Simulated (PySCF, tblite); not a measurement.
# C₃H₅BLi−: diradical character

What do calculations give for the diradical character of C₃H₅BLi− (`[Li][B-]C1CC1`)?

Programs: tblite 0.8.0 and PySCF 2.14.0, with routines of our own; each step states its level. All values are computed. Atoms count from 0.

## (1) The system as given

10 atoms, charge -1, high-spin multiplicity 3; geometry from: distance geometry.

## (2) Relaxing the molecule with GFN2-xTB, multiplicity 3

Job settings and geometry (Å):

```
{"job": {"kind": "relax", "method": "GFN2-xTB"}, "charge": -1, "multiplicity": 3}
B      1.325400    -1.236400    -0.662900
Li     2.697600     0.063900     0.353400
C     -0.065200    -0.486900    -0.701200
C     -0.228400     0.887500    -0.122400
C     -0.695200    -0.332800     0.659700
H     -0.750000    -0.768700    -1.528400
H      0.704200     1.387400     0.158400
H     -1.102800     1.522700    -0.413700
H     -0.111800    -0.510600     1.573900
H     -1.773800    -0.526300     0.683300
```

Started as:

```bash
$ OMP_NUM_THREADS=1 python exch_run.py task.json out
```

This one command runs all jobs of the session in turn.

The program printed:

```text
step      E/eV     max force
  0    -281.86449    1.502
  1    -281.96880    0.948
  2    -282.06497    0.778
  3    -282.11638    0.755
  4    -282.17355    0.504
  5    -282.18879    0.383
  6    -282.20604    0.377
  7    -282.21726    0.360
  8    -282.23112    0.308
  9    -282.23758    0.162
 10    -282.24011    0.106
 11    -282.24129    0.102
 12    -282.24277    0.122
 13    -282.24424    0.122
 14    -282.24572    0.108
 15    -282.24685    0.119
 16    -282.24762    0.085
 17    -282.24812    0.058
 18    -282.24854    0.065
 19    -282.24900    0.075
 20    -282.24949    0.078
 21    -282.24998    0.073
 22    -282.25050    0.093
 23    -282.25108    0.102
 24    -282.25165    0.078
 25    -282.25219    0.067
 26    -282.25278    0.066
 27    -282.25364    0.117
 28    -282.25513    0.173
 29    -282.25815    0.221
 30    -282.26343    0.352
 31    -282.27053    0.439
 32    -282.27732    0.443
 33    -282.25544    0.600
 34    -282.29373    0.198
 35    -282.30383    0.220
 36    -282.30446    0.293
 37    -282.30945    0.232
 38    -282.31868    0.157
 39    -282.32228    0.112
 40    -282.32454    0.100
 41    -282.32524    0.092
 42    -282.32601    0.065
 43    -282.32664    0.063
 44    -282.32707    0.054
 45    -282.32729    0.045
 46    -282.32747    0.042
 47    -282.32768    0.038
 48    -282.32793    0.052
 49    -282.32816    0.041
 50    -282.32835    0.038
 51    -282.32853    0.035
 52    -282.32874    0.048
 53    -282.32895    0.050
 54    -282.32907    0.029
 55    -282.32912    0.015
```

Hardware: 1 thread of Arm Neoverse V1, shared host.

Step by step: (not every step is listed)

| step | energy from step 0 (eV) | largest force (eV/Å) |
| --- | --- | --- |
| 0 | 0.0000 | 1.5022 |
| 1 | -0.1043 | 0.9476 |
| 2 | -0.2005 | 0.7777 |
| 3 | -0.2519 | 0.7552 |
| 4 | -0.3091 | 0.5042 |
| 5 | -0.3243 | 0.3830 |
| 6 | -0.3415 | 0.3767 |
| 7 | -0.3528 | 0.3600 |
| 8 | -0.3666 | 0.3079 |
| 12 | -0.3783 | 0.1220 |
| 16 | -0.3831 | 0.0847 |
| 20 | -0.3850 | 0.0779 |
| 24 | -0.3872 | 0.0783 |
| 28 | -0.3906 | 0.1725 |
| 32 | -0.4128 | 0.4429 |
| 36 | -0.4400 | 0.2930 |
| 40 | -0.4601 | 0.1001 |
| 44 | -0.4626 | 0.0537 |
| 48 | -0.4634 | 0.0517 |
| 50 | -0.4639 | 0.0382 |
| 51 | -0.4640 | 0.0350 |
| 52 | -0.4642 | 0.0484 |
| 53 | -0.4645 | 0.0505 |
| 54 | -0.4646 | 0.0287 |
| 55 | -0.4646 | 0.0151 |

Distances of close pairs at the start and the end, largest changes first:

| bond | before (Å) | after (Å) | change (Å) |
| --- | --- | --- | --- |
| Li1–H8 | 3.116 | 2.034 | -1.082 |
| Li1–C4 | 3.430 | 2.442 | -0.988 |
| Li1–C2 | 3.008 | 2.352 | -0.656 |
| Li1–C3 | 3.077 | 2.460 | -0.617 |
| B0–Li1 | 2.146 | 1.950 | -0.196 |
| C2–C3 | 1.500 | 1.538 | +0.037 |
| C3–C4 | 1.523 | 1.491 | -0.032 |
| C2–C4 | 1.508 | 1.536 | +0.028 |

The final coordinates are the input of the step that follows.

## (3) Geometry optimisation at PBE0-D3(BJ)/def2-SVP, multiplicity 3

Job settings and geometry (Å):

```
{"job": {"kind": "geom", "xc": "PBE0", "basis": "def2-SVP", "d3": "d3bj", "grid": 1, "mult": 3}, "charge": -1, "multiplicity": 3}
B      1.480831    -1.101759    -0.987844
Li     1.886809    -0.114858     0.644309
C      0.038452    -0.529818    -0.750233
C     -0.208069     0.876633    -0.179645
C     -0.546923    -0.312267     0.653054
H     -0.751631    -0.812361    -1.466828
H      0.664566     1.468245     0.135106
H     -1.035040     1.521823    -0.505516
H      0.095029    -0.505359     1.525245
H     -1.606258    -0.481170     0.887395
```

The program printed:

```text
step   0  E = -149.20673294  max force = 0.024839
step   1  E = -149.21331637  max force = 0.012426
step   2  E = -149.21764302  max force = 0.009324
step   3  E = -149.21999124  max force = 0.007712
step   4  E = -149.22348766  max force = 0.014877
step   5  E = -149.22777256  max force = 0.022428
step   6  E = -149.23335400  max force = 0.027706
step   7  E = -149.24722456  max force = 0.032279
step   8  E = -149.25620705  max force = 0.014719
step   9  E = -149.25786838  max force = 0.021426
step  10  E = -149.26231605  max force = 0.011210
step  11  E = -149.26297291  max force = 0.004174
step  12  E = -149.26327663  max force = 0.002741
step  13  E = -149.26336862  max force = 0.002774
step  14  E = -149.26340484  max force = 0.002003
step  15  E = -149.26342949  max force = 0.001078
step  16  E = -149.26343614  max force = 0.000839
step  17  E = -149.26344241  max force = 0.000563
step  18  E = -149.26344698  max force = 0.000467
step  19  E = -149.26345183  max force = 0.000448
optimisation converged
```

It took 94 s on 1 thread of Arm Neoverse V1, shared host.

The steps of the relaxation:

| step | energy from step 0 (eV) | largest force component (eV/Å) |
| --- | --- | --- |
| 0 | 0.0000 | 1.2773 |
| 1 | -0.1791 | 0.6390 |
| 2 | -0.2969 | 0.4795 |
| 3 | -0.3608 | 0.3966 |
| 4 | -0.4559 | 0.7650 |
| 5 | -0.5725 | 1.1533 |
| 6 | -0.7244 | 1.4247 |
| 7 | -1.1018 | 1.6599 |
| 8 | -1.3463 | 0.7569 |
| 9 | -1.3915 | 1.1018 |
| 10 | -1.5125 | 0.5764 |
| 11 | -1.5304 | 0.2146 |
| 12 | -1.5386 | 0.1409 |
| 13 | -1.5411 | 0.1426 |
| 14 | -1.5421 | 0.1030 |
| 15 | -1.5428 | 0.0554 |
| 16 | -1.5430 | 0.0431 |
| 17 | -1.5431 | 0.0290 |
| 18 | -1.5433 | 0.0240 |
| 19 | -1.5434 | 0.0230 |

Distances of close pairs at the start and the end, largest changes first:

| bond | before (Å) | after (Å) | change (Å) |
| --- | --- | --- | --- |
| Li1–H8 | 2.034 | 4.202 | +2.168 |
| Li1–C3 | 2.460 | 4.612 | +2.153 |
| Li1–C4 | 2.442 | 4.508 | +2.066 |
| Li1–C2 | 2.352 | 3.711 | +1.358 |
| B0–Li1 | 1.950 | 2.160 | +0.210 |
| B0–C2 | 1.570 | 1.554 | -0.016 |
| C2–C3 | 1.538 | 1.523 | -0.015 |
| C2–C4 | 1.536 | 1.527 | -0.009 |

The end geometry stands in the next job.

| at the end point | value |
| --- | --- |
| point group (found at 0.08 Å tolerance) | C1 |
| ⟨S²⟩ | 2.004 |

## (4) Relaxing the molecule at PBE0-D3(BJ)/def2-SVP, multiplicity 1 (broken symmetry allowed)

Job settings and geometry (Å):

```
{"job": {"kind": "geom", "xc": "PBE0", "basis": "def2-SVP", "d3": "d3bj", "grid": 1, "mult": 1, "from_first": true, "bs": true}, "charge": -1, "multiplicity": 1}
B      1.507508    -0.712112    -0.395276
Li     3.587711    -1.086464     0.051159
C      0.002074    -0.383549    -0.595548
C     -0.528284     0.982177    -0.180967
C     -0.781245    -0.185336     0.699582
H     -0.597085    -0.859028    -1.390780
H      0.213775     1.718678     0.141780
H     -1.373606     1.390462    -0.747433
H     -0.216531    -0.260522     1.633954
H     -1.796551    -0.595197     0.738571
```

The program printed:

```text
step   0  E = -149.26198630  max force = 0.000383
step   1  E = -149.26199239  max force = 0.000340
optimisation converged
```

Wall time 9.8 s (1 thread of Arm Neoverse V1, shared host).

Step by step:

| step | energy from step 0 (eV) | largest force component (eV/Å) |
| --- | --- | --- |
| 0 | 0.0000 | 0.0197 |
| 1 | -0.0002 | 0.0175 |

Distances of close pairs at the start and the end, largest changes first:

| bond | before (Å) | after (Å) | change (Å) |
| --- | --- | --- | --- |
| B0–Li1 | 2.160 | 2.159 | -0.001 |
| B0–C2 | 1.554 | 1.554 | +0.000 |
| C3–C4 | 1.484 | 1.484 | +0.000 |
| C2–C3 | 1.523 | 1.523 | +0.000 |
| C2–H5 | 1.103 | 1.104 | +0.000 |
| C4–H9 | 1.096 | 1.096 | +0.000 |
| C3–H6 | 1.094 | 1.094 | +0.000 |
| C4–H8 | 1.094 | 1.094 | +0.000 |


| at the end point | value |
| --- | --- |
| point group (found at 0.08 Å tolerance) | C1 |
| ⟨S²⟩ | 1.004 |

## (5) Diradical character: CASSCF and SC-NEVPT2/def2-SVP (2,2), geometry of multiplicity 3

Settings changed since step 4:

```diff
@@ -1,2 +1,2 @@
-{"job": {"kind": "geom", "xc": "PBE0", "basis": "def2-SVP", "d3": "d3bj", "grid": 1, "mult": 1, "from_first": true, "bs": true}, "charge": -1, "multiplicity": 1}
+{"job": {"kind": "cas", "basis": "def2-SVP", "active": "magnetic"}, "charge": -1, "high_spin_multiplicity": 3}
 B      1.507508    -0.712112    -0.395276
```

With the program's defaults for keys left out, this is: CASSCF and SC-NEVPT2/def2-SVP spin states, gas phase.

The program printed:

```text
start orbitals: natural orbitals of the high-spin HF determinant (converged)
active space: 2 electrons in 2 orbitals, 15 closed; orbitals optimised for multiplicities 3 1
macro   0  E = -148.4002575638  dE =  0.000e+00  |g| = 2.706e-02
macro   1  E = -148.4005787232  dE = -3.212e-04  |g| = 7.720e-03
macro   2  E = -148.4006301936  dE = -5.147e-05  |g| = 2.531e-03
macro   3  E = -148.4006329215  dE = -2.728e-06  |g| = 9.044e-04
macro   4  E = -148.4006334012  dE = -4.797e-07  |g| = 4.018e-04
macro   5  E = -148.4006335460  dE = -1.448e-07  |g| = 3.500e-04
macro   6  E = -148.4006337500  dE = -2.040e-07  |g| = 3.251e-04
macro   7  E = -148.4006338826  dE = -1.326e-07  |g| = 2.988e-04
macro   8  E = -148.4006340052  dE = -1.226e-07  |g| = 2.598e-04
macro   9  E = -148.4006341256  dE = -1.204e-07  |g| = 2.829e-04
macro  10  E = -148.4006342400  dE = -1.144e-07  |g| = 2.616e-04
macro  11  E = -148.4006342993  dE = -5.935e-08  |g| = 1.495e-04
CASSCF converged, mean energy = -148.4006342993
2S+1 = 3  root 0  E(CAS) = -148.40227762  E(NEVPT2) = -148.89011051  occupations 1.000 1.000
2S+1 = 1  root 0  E(CAS) = -148.39899098  E(NEVPT2) = -148.88678391  occupations 1.025 0.975
2S+1 = 1  root 1  E(CAS) = -148.28980395  E(NEVPT2) = -148.82321882  occupations 1.999 0.001
2S+1 = 1  root 2  E(CAS) = -148.22779130  E(NEVPT2) = -148.84893869  occupations 1.999 0.001
D(spin-spin) = -0.0191 cm-1, E/D = 0.276
D(spin-orbit) = 0.0001 cm-1, D(total) = -0.0191 cm-1, E/D = 0.279
```

It took 2.3 s on 1 thread of Arm Neoverse V1, shared host.

In short:

| quantity | value |
| --- | --- |
| J (CASSCF) | 361 cm⁻¹ |
| J (NEVPT2) | 365 cm⁻¹ |
| low less high spin (NEVPT2) | 2.1 kcal/mol |
| diradical index y0 | 0.98 |
| zero-field D | -0.019 cm⁻¹ |

Mulliken spin populations of the high-spin state:

| atom | value (e) |
| --- | --- |
| B0 | 0.95 |
| Li1 | 1.02 |
| C2 | 0.01 |
| C3 | 0.00 |
| C4 | 0.00 |
| H5 | 0.01 |
| H6 | 0.00 |
| H7 | 0.00 |
| H8 | 0.00 |
| H9 | 0.00 |

## (6) Diradical character: CASSCF and SC-NEVPT2/def2-SVP (2,2), geometry of multiplicity 3

Settings changed since step 5:

```diff
@@ -1,2 +1,2 @@
-{"job": {"kind": "cas", "basis": "def2-SVP", "active": "magnetic"}, "charge": -1, "high_spin_multiplicity": 3}
+{"job": {"kind": "cas", "basis": "def2-SVP", "active": "natural", "max": 6, "thr": 0.006, "orbitals": "low"}, "charge": -1, "high_spin_multiplicity": 3}
 B      1.507508    -0.712112    -0.395276
```

Method: CASSCF and SC-NEVPT2/def2-SVP spin states, gas phase.

The program printed:

```text
start orbitals: natural orbitals of the high-spin HF determinant (converged)
active space: 2 electrons in 2 orbitals, 15 closed; orbitals optimised for multiplicities 1
macro   0  E = -148.3980268789  dE =  0.000e+00  |g| = 4.977e-02
macro   1  E = -148.3990876323  dE = -1.061e-03  |g| = 1.153e-02
macro   2  E = -148.3991828640  dE = -9.523e-05  |g| = 4.047e-03
macro   3  E = -148.3991903052  dE = -7.441e-06  |g| = 1.325e-03
macro   4  E = -148.3991915019  dE = -1.197e-06  |g| = 7.238e-04
macro   5  E = -148.3991920176  dE = -5.158e-07  |g| = 5.736e-04
macro   6  E = -148.3991922923  dE = -2.747e-07  |g| = 4.104e-04
macro   7  E = -148.3991924352  dE = -1.428e-07  |g| = 2.650e-04
macro   8  E = -148.3991925464  dE = -1.112e-07  |g| = 2.615e-04
macro   9  E = -148.3991926787  dE = -1.323e-07  |g| = 3.291e-04
macro  10  E = -148.3991928184  dE = -1.397e-07  |g| = 3.401e-04
macro  11  E = -148.3991929262  dE = -1.078e-07  |g| = 2.493e-04
macro  12  E = -148.3991929796  dE = -5.344e-08  |g| = 1.386e-04
CASSCF converged, mean energy = -148.3991929796
2S+1 = 3  root 0  E(CAS) = -148.40172496  E(NEVPT2) = -148.88967075  occupations 1.000 1.000
2S+1 = 1  root 0  E(CAS) = -148.39919298  E(NEVPT2) = -148.88670553  occupations 1.029 0.971
2S+1 = 1  root 1  E(CAS) = -148.28664882  E(NEVPT2) = -148.82246779  occupations 1.999 0.001
2S+1 = 1  root 2  E(CAS) = -148.22195654  E(NEVPT2) = -148.84755687  occupations 1.999 0.001
D(spin-spin) = -0.0196 cm-1, E/D = 0.215
D(spin-orbit) = 0.0001 cm-1, D(total) = -0.0197 cm-1, E/D = 0.217
```

Wall time 1.3 s (1 thread of Arm Neoverse V1, shared host).

J and the spin gap of this run are not to be taken as properties: the orbitals were optimised for multiplicity 1 alone, so the other state lies too high.

## (7) Diradical character: HF/def2-SVP, geometry of multiplicity 3

Settings changed since step 6:

```diff
@@ -1,2 +1,2 @@
-{"job": {"kind": "cas", "basis": "def2-SVP", "active": "natural", "max": 6, "thr": 0.006, "orbitals": "low"}, "charge": -1, "high_spin_multiplicity": 3}
+{"job": {"kind": "bs", "xc": "HF", "basis": "def2-SVP", "rks": true, "grid": 1}, "charge": -1, "high_spin_multiplicity": 3}
 B      1.507508    -0.712112    -0.395276
```

Method: HF/def2-SVP high-spin, broken-symmetry and restricted single points, gas phase.

The program printed:

```text
high-spin state, multiplicity 3
final grid: 82544 points
cycle   1  E = -148.3370369886  dE =  8.184e-01  |g| = 2.488e-01  |ddm| = 2.434e+00
cycle   2  E = -148.3948040140  dE = -5.777e-02  |g| = 8.931e-02  |ddm| = 8.715e-01
cycle   3  E = -148.4029297538  dE = -8.126e-03  |g| = 4.021e-02  |ddm| = 4.823e-01
cycle   4  E = -148.4048527797  dE = -1.923e-03  |g| = 1.064e-02  |ddm| = 3.197e-01
cycle   5  E = -148.4051777861  dE = -3.250e-04  |g| = 4.618e-03  |ddm| = 1.925e-01
cycle   6  E = -148.4052522164  dE = -7.443e-05  |g| = 1.844e-03  |ddm| = 9.234e-02
cycle   7  E = -148.4052659175  dE = -1.370e-05  |g| = 7.248e-04  |ddm| = 2.740e-02
cycle   8  E = -148.4052679805  dE = -2.063e-06  |g| = 4.188e-04  |ddm| = 5.427e-03
cycle   9  E = -148.4052687002  dE = -7.197e-07  |g| = 2.706e-04  |ddm| = 3.875e-03
cycle  10  E = -148.4052691142  dE = -4.139e-07  |g| = 1.886e-04  |ddm| = 2.471e-03
cycle  11  E = -148.4052693656  dE = -2.514e-07  |g| = 1.636e-04  |ddm| = 1.139e-03
cycle  12  E = -148.4052696245  dE = -2.589e-07  |g| = 1.478e-04  |ddm| = 1.031e-03
cycle  13  E = -148.4052702489  dE = -6.245e-07  |g| = 1.027e-04  |ddm| = 3.019e-03
cycle  14  E = -148.4052707255  dE = -4.766e-07  |g| = 3.793e-05  |ddm| = 4.549e-03
cycle  15  E = -148.4052707585  dE = -3.296e-08  |g| = 1.770e-05  |ddm| = 1.183e-03
cycle  16  E = -148.4052707612  dE = -2.675e-09  |g| = 9.280e-06  |ddm| = 3.104e-04
converged SCF energy = -148.4052707612

broken-symmetry state, M_S = 0, start: spins of the second site flipped
final grid: 38168 points
cycle   1  E = -148.4029082903  dE = -2.668e-03  |g| = 1.814e-02  |ddm| = 1.467e-01
cycle   2  E = -148.4033271082  dE = -4.188e-04  |g| = 8.116e-03  |ddm| = 7.518e-02
cycle   3  E = -148.4034591295  dE = -1.320e-04  |g| = 2.215e-03  |ddm| = 6.202e-02
cycle   4  E = -148.4034726236  dE = -1.349e-05  |g| = 7.497e-04  |ddm| = 1.954e-02
cycle   5  E = -148.4034737705  dE = -1.147e-06  |g| = 4.558e-04  |ddm| = 4.403e-03
cycle   6  E = -148.4034744554  dE = -6.849e-07  |g| = 2.194e-04  |ddm| = 4.960e-03
cycle   7  E = -148.4034746405  dE = -1.851e-07  |g| = 1.484e-04  |ddm| = 1.412e-03
cycle   8  E = -148.4034747737  dE = -1.332e-07  |g| = 1.179e-04  |ddm| = 8.259e-04
cycle   9  E = -148.4034748867  dE = -1.130e-07  |g| = 1.051e-04  |ddm| = 6.948e-04
cycle  10  E = -148.4034750404  dE = -1.536e-07  |g| = 9.114e-05  |ddm| = 9.559e-04
cycle  11  E = -148.4034752852  dE = -2.449e-07  |g| = 6.403e-05  |ddm| = 1.954e-03
cycle  12  E = -148.4034754442  dE = -1.589e-07  |g| = 3.414e-05  |ddm| = 2.250e-03
cycle  13  E = -148.4034754732  dE = -2.901e-08  |g| = 1.818e-05  |ddm| = 1.027e-03
cycle  14  E = -148.4034754777  dE = -4.543e-09  |g| = 1.030e-05  |ddm| = 4.079e-04
converged SCF energy = -148.4034754777

<S^2> high spin = 2.0093, broken symmetry = 1.0093
E(HS) - E(BS) = -394.02 cm-1
J_noodleman = 394.02 cm-1
J_unprojected = 197.01 cm-1
J_yamaguchi = 393.99 cm-1

restricted closed-shell singlet
final grid: 38168 points
cycle   1  E = -148.1698737260  dE =  6.099e-02  |g| = 5.616e-01  |ddm| = 1.276e+01
cycle   2  E = -148.0591347488  dE =  1.107e-01  |g| = 7.447e-01  |ddm| = 1.252e+01
cycle   3  E = -148.3387556801  dE = -2.796e-01  |g| = 1.147e-01  |ddm| = 5.599e+00
cycle   4  E = -148.3475579746  dE = -8.802e-03  |g| = 2.420e-02  |ddm| = 2.051e+00
cycle   5  E = -148.3482918214  dE = -7.338e-04  |g| = 1.304e-02  |ddm| = 4.063e-01
cycle   6  E = -148.3485502272  dE = -2.584e-04  |g| = 8.236e-03  |ddm| = 2.023e-01
cycle   7  E = -148.3486704442  dE = -1.202e-04  |g| = 5.377e-03  |ddm| = 9.880e-02
cycle   8  E = -148.3487342245  dE = -6.378e-05  |g| = 3.373e-03  |ddm| = 6.264e-02
cycle   9  E = -148.3487730473  dE = -3.882e-05  |g| = 1.909e-03  |ddm| = 5.500e-02
cycle  10  E = -148.3487948465  dE = -2.180e-05  |g| = 8.042e-04  |ddm| = 5.762e-02
cycle  11  E = -148.3487981453  dE = -3.299e-06  |g| = 3.185e-04  |ddm| = 2.389e-02
cycle  12  E = -148.3487987532  dE = -6.078e-07  |g| = 2.094e-04  |ddm| = 8.553e-03
cycle  13  E = -148.3487989733  dE = -2.202e-07  |g| = 1.765e-04  |ddm| = 3.818e-03
cycle  14  E = -148.3487996167  dE = -6.434e-07  |g| = 1.370e-04  |ddm| = 8.796e-03
cycle  15  E = -148.3488002426  dE = -6.258e-07  |g| = 8.793e-05  |ddm| = 1.433e-02
cycle  16  E = -148.3488003889  dE = -1.464e-07  |g| = 1.446e-05  |ddm| = 9.556e-03
cycle  17  E = -148.3488003907  dE = -1.804e-09  |g| = 7.400e-06  |ddm| = 1.004e-03
converged SCF energy = -148.3488003907
```

It took 1.5 s on 1 thread of Arm Neoverse V1, shared host.

From this job:

| quantity | value |
| --- | --- |
| J (Yamaguchi) | 394 cm⁻¹ |
| low less high spin, projected | 2.3 kcal/mol |
| closed shell less high spin (no spin gap: the broken-symmetry state lies far lower) | 35.4 kcal/mol |

(Continued in part 2 of 4.)
